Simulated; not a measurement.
# C2H6FGeN: the cost of one run

All numbers are computed with an electronic-structure code, driven from Python. Level of theory: PBE/def2-SVP.

### Step 1. The system

Bond lengths: C1–N2 1.222 Å, N2–C3 1.431 Å, C3–F4 1.460 Å, C3–Ge5 1.961 Å, C1–H6 1.127 Å, C1–H7 1.104 Å, C3–H8 1.074 Å, Ge5–H9 1.609 Å, Ge5–H10 1.523 Å, Ge5–H11 1.542 Å. Angles (14 of 16 angles, heavy atoms first): C1–N2–C3 121.0°, N2–C3–F4 109.9°, N2–C3–Ge5 111.4°, F4–C3–Ge5 104.8°, N2–C1–H6 122.0°, N2–C1–H7 123.2°, N2–C3–H8 114.6°, F4–C3–H8 107.6°, Ge5–C3–H8 108.1°, C3–Ge5–H9 108.5°, C3–Ge5–H10 110.2°, C3–Ge5–H11 108.1°, H6–C1–H7 114.5°, H9–Ge5–H10 109.3°.

No structure file is read: the coordinates are typed or built in the script.

### Step 2. Script

Contents of c2h6fgen.py:

```python
import dft as az

BASIS_SET = 'def2-SVP'
XC = 'PBE'


def single_point(molecule, charge=0, unpaired=0):
    calc = molecule.calculation().basis(gaussian=BASIS_SET).functional(XC)
    if charge:
        calc = calc.charge(charge)
    if unpaired:
        calc = calc.spin('collinear', total=unpaired)
    return calc.run(threads=1, backend='cpu').report['free_energy_ev']


def main() -> None:
    geometry_ang = [
        ('C', [-1.7781, -0.1089, 0.6662]),
        ('N', [-0.6932, -0.5005, 1.0702]),
        ('C', [0.346, -0.862, 0.1554]),
        ('F', [1.428, -1.5294, 0.8725]),
        ('Ge', [1.1772, 0.7234, -0.6447]),
        ('H', [-2.5966, 0.2144, 1.3699]),
        ('H', [-2.0059, 0.0462, -0.4033]),
        ('H', [0.0339, -1.513, -0.6401]),
        ('H', [1.7171, 1.6697, 0.5387]),
        ('H', [2.3437, 0.3135, -1.5346]),
        ('H', [0.0934, 1.4896, -1.4295]),
    ]
    c2h6fgen = az.Crystal.molecule()
    for symbol, xyz in geometry_ang:
        c2h6fgen = c2h6fgen.atom(symbol, xyz)

    parent = single_point(c2h6fgen, 0, 0)
    cation = single_point(c2h6fgen, 1, 1)
    print(f'E(N)   = {parent:.5f} eV')
    print(f'E(N-1) = {cation:.5f} eV  (1 unpaired)')
    print(f'vertical ionisation energy {cation - parent:.3f} eV')


if __name__ == '__main__':
    main()
```

### Step 3. What the engine is handed

The package turns the script's settings into the engine's input (first run):

```yaml
crystal:
  periodic: [false, false, false]
  atoms:
    - { symbol: C, position_ang: [-1.7781, -0.1089, 0.6662] }
    - { symbol: "N", position_ang: [-0.6932, -0.5005, 1.0702] }
    - { symbol: C, position_ang: [0.346, -0.862, 0.1554] }
    - { symbol: F, position_ang: [1.428, -1.5294, 0.8725] }
    - { symbol: Ge, position_ang: [1.1772, 0.7234, -0.6447] }
    - { symbol: H, position_ang: [-2.5966, 0.2144, 1.3699] }
    - { symbol: H, position_ang: [-2.0059, 0.0462, -0.4033] }
    - { symbol: H, position_ang: [0.0339, -1.513, -0.6401] }
    - { symbol: H, position_ang: [1.7171, 1.6697, 0.5387] }
    - { symbol: H, position_ang: [2.3437, 0.3135, -1.5346] }
    - { symbol: H, position_ang: [0.0934, 1.4896, -1.4295] }
basis:
  gaussian:
    orbitals: def2-SVP
hamiltonian:
  xc: pbe
```

### Step 4. Running it

Launch:

```console
> python c2h6fgen.py
```

What time and memory should one allow on 1 thread of Arm Neoverse V1, shared host?

About 27 s, with a peak of 0.28 GiB.
